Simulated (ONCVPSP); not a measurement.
# Cobalt: generating and testing an ONCV potential

Do these settings give a usable potential? It is generated, then checked for transferability, scattering, ghosts and hardness.

The numbers are computed with ONCVPSP 4.0.1.1 (patched build) (PBEsol, scalar-relativistic, spin-unpolarised reference atom).

## (1) Settings

The settings as typed:

```json
{"element": "cobalt (Co, Z = 27)", "type": "optimised norm-conserving Vanderbilt (ONCV)", "frozen core": "[Ne]", "valence charge": "17", "reference configuration": "3s2 3p6 3d7 4s1.5 (charge +0.5)", "partial waves": "3s+4s: rc 1.50 bohr, ncon 4, nbas 8, qcut 10.5 1/bohr, 2 projectors; 3p: rc 0.85 bohr, ncon 3, nbas 6, qcut 7.7 1/bohr, 3 projectors, debl 0.5 Ha; 3d: rc 0.90 bohr, ncon 4, nbas 8, qcut 16.1 1/bohr, 3 projectors, debl 1.6 Ha; f scattering state at 0.13 Ha: rc 1.40 bohr, ncon 3, nbas 7, qcut 6.9 1/bohr, 2 projectors, debl 3.5 Ha", "local potential": "polynomial inside 0.70 bohr (lpopt 5, dvloc0 4 Ha)", "core correction": "Teter function, fcfact 5, rcfact 1.7"}
```

An earlier all-electron run gives the scale for the radii.

All-electron outer shells of the reference configuration (PBEsol, scalar-relativistic, ld1.x):

```json
{"shell": "2p", "level (eV)": "-773.61", "outermost node (bohr)": "–", "outermost maximum (bohr)": "0.17"}
{"shell": "3s", "level (eV)": "-106.35", "outermost node (bohr)": "0.31", "outermost maximum (bohr)": "0.66"}
{"shell": "3p", "level (eV)": "-69.73", "outermost node (bohr)": "0.28", "outermost maximum (bohr)": "0.68"}
{"shell": "3d", "level (eV)": "-12.42", "outermost node (bohr)": "–", "outermost maximum (bohr)": "0.66"}
{"shell": "4s", "level (eV)": "-9.01", "outermost node (bohr)": "0.96", "outermost maximum (bohr)": "2.26"}
{"shell": "4p", "level (eV)": "-4.18", "outermost node (bohr)": "1.05", "outermost maximum (bohr)": "2.94"}
```

## (2) Generation

The input, Co.dat:

```
# ATOM AND REFERENCE CONFIGURATION
# atsym  z   nc   nv     iexc    psfile
  Co 27.00    3    4  -116133      upf
#
#   n    l    f
    1    0    2.00
    2    0    2.00
    2    1    6.00
    3    0    2.00
    3    1    6.00
    3    2    7.00
    4    0    1.50
#
# PSEUDOPOTENTIAL AND OPTIMIZATION
# lmax
    3
#
#   l,   rc,      ep,       ncon, nbas, qcut
    0    1.50    0.00    4    8   10.50
    1    0.85    0.00    3    6    7.70
    2    0.90    0.00    4    8   16.10
    3    1.40    0.13    3    7    6.90
#
# LOCAL POTENTIAL
# lloc, lpopt,  rc(5),   dvloc0
    4    5    0.70    4.00
#
# VANDERBILT-KLEINMAN-BYLANDER PROJECTORs
# l, nproj, debl
    0    2    2.10
    1    3    0.50
    2    3    1.60
    3    2    3.50
#
# MODEL CORE CHARGE
# icmod, fcfact, rcfact
    3    5.00    1.70
#
# LOG DERIVATIVE ANALYSIS
# epsh1, epsh2, depsh
   -5.00    5.00    0.04
#
# OUTPUT GRID
# rlmax, drl
    6.00    0.01
#
# TEST CONFIGURATIONS
# ncnf
    4
# nvcnf
#   n    l    f
    4
    3    0    2.00
    3    1    6.00
    3    2    7.00
    4    0    2.00
#
    4
    3    0    2.00
    3    1    6.00
    3    2    7.00
    4    0    1.00
#
    4
    3    0    2.00
    3    1    6.00
    3    2    7.00
    4    0    0.00
#
    4
    3    0    1.00
    3    1    6.00
    3    2    7.00
    4    0    2.00
#
```

Launch:

```sh
$ oncvpsp.x < Co.dat > Co.out
```

What the program wrote to Co.out (without the consistency checks and plot data):

```text
ONCVPSP  (Optimized Norm-Conservinng Vanderbilt PSeudopotential)
scalar-relativistic version 4.0.1.1, modified

#   n    l    f        energy (Ha)
    1    0    2.00    -2.7891962E+02
    2    0    2.00    -3.3156173E+01
    2    1    6.00    -2.8429709E+01
    3    0    2.00    -3.9084735E+00
    3    1    6.00    -2.5627102E+00
    3    2    7.00    -4.5652543E-01
    4    0    1.50    -3.3105093E-01

Reference configufation results
  iterations    29
  all-electron total energy (Ha)   -1.39176922D+03

Begin loop to  construct optimized pseudo wave functions
and semi-local pseudopoentials for all angular momenta

Calculating optimized projector #   1

 for l=   0

    Fraction of norm inside rc  0.979927
    Optimizing pswf for qcut=  10.49 a_B^-1,  ecut=  54.99 Ha
    Residual kinetic energy error=  8.84D-09 Ha

    Energy error per electron        Cutoff
         Ha          eV             Ha
         0.01000     0.27211       10.48
         0.00100     0.02721       25.99
         0.00010     0.00272       34.00
         0.00001     0.00027       40.22

Calculating optimized projector #   2

 for l=   0

    Fraction of norm inside rc  0.080462
    Optimizing pswf for qcut=  10.49 a_B^-1,  ecut=  54.99 Ha
    Residual kinetic energy error=  9.42D-09 Ha

    Energy error per electron        Cutoff
         Ha          eV             Ha
         0.01000     0.27211        7.93
         0.00100     0.02721       23.05
         0.00010     0.00272       33.25
         0.00001     0.00027       40.66

WARNING wellstate: negative energy specified for n= 4 l=  1
WARNING scattering state with energy  0.25000000
WARNING will be used for the first projector

   Wellstate for l =  1  n =  4
     eigenvalue =   0.2500
     asymptotic potential =   0.7500
     half-point radius =  2.5450

   Wellstate for l =  1  n =  5
     eigenvalue =   0.7500
     asymptotic potential =   1.2500
     half-point radius =  4.4762

Calculating optimized projector #   1

 for l=   1

    Fraction of norm inside rc  0.599337
    Optimizing pswf for qcut=   7.71 a_B^-1,  ecut=  29.72 Ha
    Residual kinetic energy error=  4.68D-03 Ha

    Energy error per electron        Cutoff
         Ha          eV             Ha
         0.01000     0.27211       27.27
         0.00100     0.02721       37.22
         0.00010     0.00272       94.15
         0.00001     0.00027      127.89

Calculating optimized projector #   2

 for l=   1

    Fraction of norm inside rc  0.050708
    Optimizing pswf for qcut=   7.71 a_B^-1,  ecut=  29.72 Ha
    Residual kinetic energy error=  1.10D-03 Ha

    Energy error per electron        Cutoff
         Ha          eV             Ha
         0.01000     0.27211       22.30
         0.00100     0.02721       29.94
         0.00010     0.00272       53.04
         0.00001     0.00027      110.26

Calculating optimized projector #   3

 for l=   1

    Fraction of norm inside rc  0.026344
    Optimizing pswf for qcut=   7.71 a_B^-1,  ecut=  29.72 Ha
    Residual kinetic energy error=  6.77D-04 Ha

    Energy error per electron        Cutoff
         Ha          eV             Ha
         0.01000     0.27211       20.25
         0.00100     0.02721       28.39
         0.00010     0.00272       38.46
         0.00001     0.00027       96.19

   Wellstate for l =  2  n =  4
     eigenvalue =   1.1435
     asymptotic potential =   1.6435
     half-point radius =  2.5102

   Wellstate for l =  2  n =  5
     eigenvalue =   2.7435
     asymptotic potential =   3.2435
     half-point radius =  2.7891

Calculating optimized projector #   1

 for l=   2

    Fraction of norm inside rc  0.490295
    Optimizing pswf for qcut=  16.10 a_B^-1,  ecut= 129.59 Ha
    Residual kinetic energy error=  1.37D-05 Ha

    Energy error per electron        Cutoff
         Ha          eV             Ha
         0.01000     0.27211       86.67
         0.00100     0.02721      104.47
         0.00010     0.00272      118.00
         0.00001     0.00027      144.43

Calculating optimized projector #   2

 for l=   2

    Fraction of norm inside rc  0.104831
    Optimizing pswf for qcut=  16.10 a_B^-1,  ecut= 129.59 Ha
    Residual kinetic energy error=  7.89D-06 Ha

    Energy error per electron        Cutoff
         Ha          eV             Ha
         0.01000     0.27211       78.53
         0.00100     0.02721       99.89
         0.00010     0.00272      115.58
         0.00001     0.00027      128.43

Calculating optimized projector #   3

 for l=   2

    Fraction of norm inside rc  0.058059
    Optimizing pswf for qcut=  16.10 a_B^-1,  ecut= 129.59 Ha
    Residual kinetic energy error=  1.33D-05 Ha

    Energy error per electron        Cutoff
         Ha          eV             Ha
         0.01000     0.27211       79.04
         0.00100     0.02721      101.41
         0.00010     0.00272      117.95
         0.00001     0.00027      131.97

   Wellstate for l =  3  n =  4
     eigenvalue =   0.1300
     asymptotic potential =   0.6300
     half-point radius = 14.1945

   Wellstate for l =  3  n =  5
     eigenvalue =   3.6300
     asymptotic potential =   4.1300
     half-point radius =  2.6869

Calculating optimized projector #   1

 for l=   3

    Fraction of norm inside rc  0.000073
    Optimizing pswf for qcut=   6.90 a_B^-1,  ecut=  23.83 Ha
    Residual kinetic energy error=  1.36D-07 Ha

    Energy error per electron        Cutoff
         Ha          eV             Ha
         0.01000     0.27211        0.55
         0.00100     0.02721        1.22
         0.00010     0.00272        3.15
         0.00001     0.00027        9.50

Calculating optimized projector #   2

 for l=   3

    Fraction of norm inside rc  0.186549
    Optimizing pswf for qcut=   6.90 a_B^-1,  ecut=  23.83 Ha
    Residual kinetic energy error=  5.66D-03 Ha

    Energy error per electron        Cutoff
         Ha          eV             Ha
         0.01000     0.27211       21.86
         0.00100     0.02721       30.05
         0.00010     0.00272       78.41
         0.00001     0.00027      128.91

Construct Vanderbilt / Kleinmman-Bylander projectors

B matrix Hermiticity error, ll=   0
   1   2    3.7666E-04

  Orthonormal projector coefficients  1.5853E+01  2.3961E+00

B matrix Hermiticity error, ll=   1
   1   2    3.7809E-04
   1   3   -3.3131E-04
   2   3    1.7713E-05

  Orthonormal projector coefficients -3.3430E+02  9.4546E+00  1.4304E+00

B matrix Hermiticity error, ll=   2
   1   2    2.1044E-04
   1   3   -3.4808E-04
   2   3    9.4624E-05

  Orthonormal projector coefficients -3.7464E+01 -1.3552E+01 -3.2027E+00

B matrix Hermiticity error, ll=   3
   1   2    2.6006E-06

  Orthonormal projector coefficients -1.2697E+01 -6.2378E+00

Model core correction analysis
  based on d2Exc/dn_idn_j

d2excae - all-electron derivatives

   -4.237244D-02   -3.942970D-02   -2.893065D-02   -2.195401D-03
   -3.942991D-02   -3.786405D-02   -2.857680D-02   -2.676502D-03
   -2.893107D-02   -2.857703D-02   -2.644085D-02   -8.038743D-03
   -2.195247D-03   -2.676145D-03   -8.035586D-03   -3.871836D-02

d2excps - pseudofunction derivatives with no core correction

   -5.046523D-02   -4.085521D-02   -3.232875D-02   -2.909392D-03
   -4.085600D-02   -3.965525D-02   -3.188266D-02   -2.738622D-03
   -3.232938D-02   -3.188287D-02   -2.862374D-02   -8.209190D-03
   -2.909681D-03   -2.738261D-03   -8.206038D-03   -3.876974D-02

rms 2nd derivative error    2.779096E-03

rmatch, rhocmatch    0.3827   59.9528

Teter function model core charge with specified parameters

d2excps - pseudofunction derivatives with core correction

   -3.520635D-02   -3.408266D-02   -2.685477D-02   -1.859105D-03
   -3.408257D-02   -3.499688D-02   -2.782707D-02   -2.292920D-03
   -2.685488D-02   -2.782725D-02   -2.504072D-02   -7.854717D-03
   -1.858914D-03   -2.292543D-03   -7.851555D-03   -3.869760D-02

rms 2nd derivative error    2.840021E-03

Pseudoatom total energy -146.420862

Diagnostic tests using Vanderbilt-Kleinman-Bylander pseudopotentials
  1 or more projectors used as specified by nproj input data

   l    rcore       rmatch      e in        delta e   norm test  slope test

   0   1.5058780   1.5515998  -3.9084735   0.0000046   1.0002077   1.0001818
   0   1.5058780   1.5515998  -0.3310509   0.0000028   1.0000266   1.0000201

   1   0.8530640   0.8789649  -2.5627102  -0.0000159   1.0001819   1.0002763
   1   0.8530640   0.8789649   0.2500000   0.0000594   1.0004657   1.0004657
   1   0.8530640   0.8789649   0.7500000   0.0000520   1.0004975   1.0004975

   2   0.9002507   0.9275842  -0.4565254  -0.0000097   1.0001269   1.0000614
   2   0.9002507   0.9275842   1.1434746  -0.0000410   1.0003292   1.0003292
   2   0.9002507   0.9275842   2.7434746  -0.0000383   1.0004216   1.0004216

   3   1.4015675   1.4441222   0.1300000  -0.0002195   1.0000666   1.0000666
   3   1.4015675   1.4441222   3.6300000   0.0000228   1.0002324   1.0002324

 Testing for bound ghosts
   n   l    E NL Schr. Eq   E Basis Diag.   E Cutoff

   1   0       -3.908469       -3.908456    116.84
   2   0       -0.331048       -0.273207    116.84

       1                     -130.142245    304.82  WARNING - GHOST(-)
   2   1       -2.562726       -2.558057    304.82

   3   2       -0.456535       -0.414541    546.02

 Testing for highly-localized positive-energy ghosts
       l    <radius>/rc     E Basis Diag.   E Cutoff

Test configuration 0

   n   l     f        eae           eps        diff
   1   0  2.0000 -278.91962058
   2   0  2.0000  -33.15617285
   2   1  6.0000  -28.42970883
   3   0  2.0000   -3.90847349   -3.90846888    4.61D-06
   3   1  6.0000   -2.56271023   -2.56272610   -1.59D-05
   3   2  7.0000   -0.45652543   -0.45653513   -9.70D-06
   4   0  1.5000   -0.33105093   -0.33104808    2.84D-06

    Total energies and differences
      AE_ref= -1.39176922D+03  AE_tst= -1.39176922D+03  dif=  0.00D+00
      PS_ref= -1.46420862D+02  PS_tst= -1.46420862D+02  dif= -1.71D-13
      PSP excitation error=  1.71D-13

Test configuration 1

   n   l     f        eae           eps        diff
   1   0  2.0000 -278.76397181
   2   0  2.0000  -33.00363803
   2   1  6.0000  -28.27691133
   3   0  2.0000   -3.75348965   -3.75360581   -1.16D-04
   3   1  6.0000   -2.40746673   -2.40753507   -6.83D-05
   3   2  7.0000   -0.30244096   -0.30241511    2.58D-05
   4   0  2.0000   -0.20173199   -0.20173826   -6.27D-06

    Total energies and differences
      AE_ref= -1.39176922D+03  AE_tst= -1.39190198D+03  dif= -1.33D-01
      PS_ref= -1.46420862D+02  PS_tst= -1.46553644D+02  dif= -1.33D-01
      PSP excitation error=  1.48D-05

Test configuration 2

   n   l     f        eae           eps        diff
   1   0  2.0000 -279.09026526
   2   0  2.0000  -33.32272460
   2   1  6.0000  -28.59660549
   3   0  2.0000   -4.07783580   -4.07770865    1.27D-04
   3   1  6.0000   -2.73232393   -2.73227431    4.96D-05
   3   2  7.0000   -0.62431928   -0.62437647   -5.72D-05
   4   0  1.0000   -0.46887389   -0.46885478    1.91D-05

    Total energies and differences
      AE_ref= -1.39176922D+03  AE_tst= -1.39156955D+03  dif=  2.00D-01
      PS_ref= -1.46420862D+02  PS_tst= -1.46221184D+02  dif=  2.00D-01
      PSP excitation error= -1.48D-05

Test configuration 3

   n   l     f        eae           eps        diff
   1   0  2.0000 -279.46978424
   2   0  2.0000  -33.69111342
   2   1  6.0000  -28.96592460
   3   0  2.0000   -4.45274465   -4.45240089    3.44D-04
   3   1  6.0000   -3.10755214   -3.10735447    1.98D-04
   3   2  7.0000   -0.99352301   -0.99373382   -2.11D-04

    Total energies and differences
      AE_ref= -1.39176922D+03  AE_tst= -1.39095592D+03  dif=  8.13D-01
      PS_ref= -1.46420862D+02  PS_tst= -1.45607542D+02  dif=  8.13D-01
      PSP excitation error= -2.80D-05

Test configuration 4

   n   l     f        eae           eps        diff
   1   0  2.0000 -279.54518435
   2   0  2.0000  -33.69103369
   2   1  6.0000  -28.97235624
   3   0  1.0000   -4.37377898   -4.38642880   -1.26D-02
   3   1  6.0000   -3.01970377   -3.02141235   -1.71D-03
   3   2  7.0000   -0.87587811   -0.87925989   -3.38D-03
   4   0  2.0000   -0.53906803   -0.53913060   -6.26D-05

    Total energies and differences
      AE_ref= -1.39176922D+03  AE_tst= -1.38785072D+03  dif=  3.92D+00
      PS_ref= -1.46420862D+02  PS_tst= -1.42495681D+02  dif=  3.93D+00
      PSP excitation error= -6.69D-03
```

Run time: 4.6 s. Hardware: 1 thread of Intel Xeon 6975P-C, shared host.

The projector energies used in the p channel were -2.563, 0.250, 0.750 Ha; the program set a typed value aside.

All-electron and pseudo partial waves u(r) = r·R(r), from the program's wave files:

| r (bohr) | 3d AE | 3d PS |
| --- | --- | --- |
| 0.075 | 0.0421 | 0.0125 |
| 0.150 | 0.1910 | 0.0895 |
| 0.225 | 0.3881 | 0.2549 |
| 0.300 | 0.5770 | 0.4793 |
| 0.375 | 0.7302 | 0.7022 |
| 0.450 | 0.8407 | 0.8696 |
| 0.525 | 0.9104 | 0.9593 |
| 0.600 | 0.9459 | 0.9846 |
| 0.675 | 0.9546 | 0.9732 |
| 0.750 | 0.9441 | 0.9488 |
| 0.825 | 0.9202 | 0.9205 |
| 0.900 | 0.8877 | 0.8875 |
| 0.975 | 0.8498 | 0.8497 |
| 1.050 | 0.8090 | 0.8089 |
| 1.125 | 0.7669 | 0.7668 |
| 1.200 | 0.7249 | 0.7248 |
| 1.275 | 0.6835 | 0.6835 |
| 1.350 | 0.6435 | 0.6434 |
| 1.425 | 0.6050 | 0.6049 |
| 1.500 | 0.5683 | 0.5682 |
| 1.575 | 0.5335 | 0.5334 |
| 1.650 | 0.5005 | 0.5004 |
| 1.725 | 0.4695 | 0.4694 |
| 1.800 | 0.4402 | 0.4402 |
| 1.875 | 0.4128 | 0.4127 |
| 1.950 | 0.3870 | 0.3870 |

Densities times 4π (e/bohr³); a dash where the program caps the true core:

| r (bohr) | pseudo valence | true core | model core |
| --- | --- | --- | --- |
| 0.075 | 17.11 | – | 287.4 |
| 0.225 | 34.92 | – | 204.5 |
| 0.375 | 58.47 | 67.91 | 101 |
| 0.525 | 56.45 | 5.983 | 32.68 |
| 0.675 | 38.91 | 0.4907 | 6.04 |
| 0.825 | 23.01 | 0.03963 | 0.4305 |
| 0.975 | 12.67 | 0.00321 | 5.814e-05 |
| 1.125 | 6.833 | 0.0002644 | 0.005241 |
| 1.275 | 3.751 | 2.225e-05 | 8.284e-05 |
| 1.425 | 2.15 | 1.869e-06 | 0.0002863 |
| 1.575 | 1.306 | 1.75e-07 | 2.555e-05 |
| 1.725 | 0.8438 | 0 | 2.676e-05 |
| 1.875 | 0.5763 | 0 | 7.511e-06 |

## (3) Transferability, from the output's test configurations

The tests as a table, with energies relative to 3s2 3p6 3d7 4s1.5.

```tsv
valence configuration	charge	ΔE all-electron (eV)	error AE − PS (meV)
3s2 3p6 3d7 4s2	0	-3.613	+0.4
3s2 3p6 3d7 4s1	+1	5.433	-0.4
3s2 3p6 3d7 4s0	+2	22.131	-0.8
3s1 3p6 3d7 4s2	+1	106.628	-182
```

## (4) Does it scatter like the atom?

Taken from the files of the generation run. The phase is arctan(r·R′/R) of the radial function R, unwrapped, with energies in Ha. A pole is an energy at which the radial function vanishes at the test radius. The pseudo phase is shifted by a multiple of π to meet the all-electron one at the reference energy. Levels narrower than the energy grid can be missing from the poles. The last column is the largest difference on the grid between −0.5 and +0.5 Ha.

| channel | radius (bohr) | reference (Ha) | poles AE | poles PS | window around the reference with phases within 0.05 rad (Ha) | largest difference near zero (rad) |
| --- | --- | --- | --- | --- | --- | --- |
| s | 1.52 | -0.33 | -3.69 | -3.69 | the whole range | 0.000 |
| p | 0.86 | -2.56 | 3.10 | 3.10 | the whole range | 0.000 |
| d | 0.91 | -0.46 | 3.14 | 3.14 | the whole range | 0.000 |
| f | 1.42 | 0.13 | none | none | the whole range | 0.000 |

Phases (rad) along the scan:

| E (Ha) | s AE | s PS | d AE | d PS |
| --- | --- | --- | --- | --- |
| -4.96 | 1.115 | 1.115 | 0.914 | 0.914 |
| -4.48 | 0.794 | 0.794 | 0.839 | 0.839 |
| -4.00 | -1.174 | -1.174 | 0.740 | 0.740 |
| -3.52 | -1.651 | -1.651 | 0.609 | 0.609 |
| -3.04 | -1.775 | -1.776 | 0.431 | 0.431 |
| -2.56 | -1.854 | -1.854 | 0.195 | 0.195 |
| -2.08 | -1.928 | -1.928 | -0.097 | -0.097 |
| -1.60 | -2.016 | -2.016 | -0.410 | -0.410 |
| -1.12 | -2.135 | -2.135 | -0.691 | -0.691 |
| -0.64 | -2.320 | -2.320 | -0.914 | -0.914 |
| -0.16 | -2.633 | -2.633 | -1.081 | -1.081 |
| 0.32 | -3.134 | -3.135 | -1.206 | -1.206 |
| 0.80 | -3.678 | -3.678 | -1.301 | -1.301 |
| 1.28 | -4.045 | -4.046 | -1.377 | -1.377 |
| 1.76 | -4.258 | -4.259 | -1.438 | -1.438 |
| 2.24 | -4.388 | -4.389 | -1.490 | -1.490 |
| 2.72 | -4.474 | -4.476 | -1.536 | -1.536 |
| 3.20 | -4.536 | -4.538 | -1.576 | -1.576 |
| 3.68 | -4.582 | -4.585 | -1.613 | -1.613 |
| 4.16 | -4.620 | -4.622 | -1.649 | -1.649 |
| 4.64 | -4.651 | -4.654 | -1.684 | -1.684 |

## (5) Plane-wave cutoff and ghosts

Read off the output, the cutoffs (Ha) at which the residual kinetic energy of the hardest occupied pseudo-wave falls to 1 and 0.1 mHa per electron: 104 Ha and 118 Ha.

The program's own ghost test: GHOST(-) flagged for p at -3541.4 eV; no localised positive-energy state flagged.

Cutoff (Ha) at which the first wave of each channel reaches a given error (Ha per electron):

| error | s | p | d | f |
| --- | --- | --- | --- | --- |
| 1.0e-02 | 10.5 | 27.3 | 86.7 | 0.5 |
| 3.2e-03 | 20.0 | 31.0 | 96.1 | 0.8 |
| 1.0e-03 | 26.0 | 37.2 | 104.5 | 1.2 |
| 3.2e-04 | 30.3 | 58.9 | 111.6 | 1.9 |
| 1.0e-04 | 34.0 | 94.2 | 118.0 | 3.1 |
| 3.2e-05 | 37.3 | 112.8 | 124.4 | 5.8 |
| 1.0e-05 | 40.2 | 127.9 | 144.4 | 9.5 |

## (6) Summary of results

| quantity | value |
| --- | --- |
| cutoffs for 1 and 0.1 mHa per electron, occupied waves | 104 Ha and 118 Ha |
| bound ghosts | p at -3541.35 eV |
| GHOST(+) flags | none at low energy |
| largest test error (AE − PS) | -182 meV, for 3s1 3p6 3d7 4s2 |
| largest phase difference near zero energy, channels read | 0.000 rad |
| rms error of d²Exc/dn², without and with the model core | 2.78 and 2.84 mHa |
| projector energies reset by the program | p: -2.563, 0.250, 0.750 Ha |

**Reading.** A bound ghost (p) makes it unfit for use: electrons can fall into a state that the atom doesn't have. The worst unpolarised test, 3s1 3p6 3d7 4s2, is off by 182 meV on 106.6 eV; by total energies transferability rates as fair for so large an energy. That test lies far up in energy; among those under 40 eV, nearer to bonding, the largest error is 0.8 meV. By its cutoff, 104 Ha for the looser tolerance, it is very hard. At the looser tolerance the 3d wave is the slowest; 3p needs 37 Ha. Near zero energy the phases of the channels with partial waves agree within 0.001 rad. All of this concerns the isolated atom, not yet a solid.
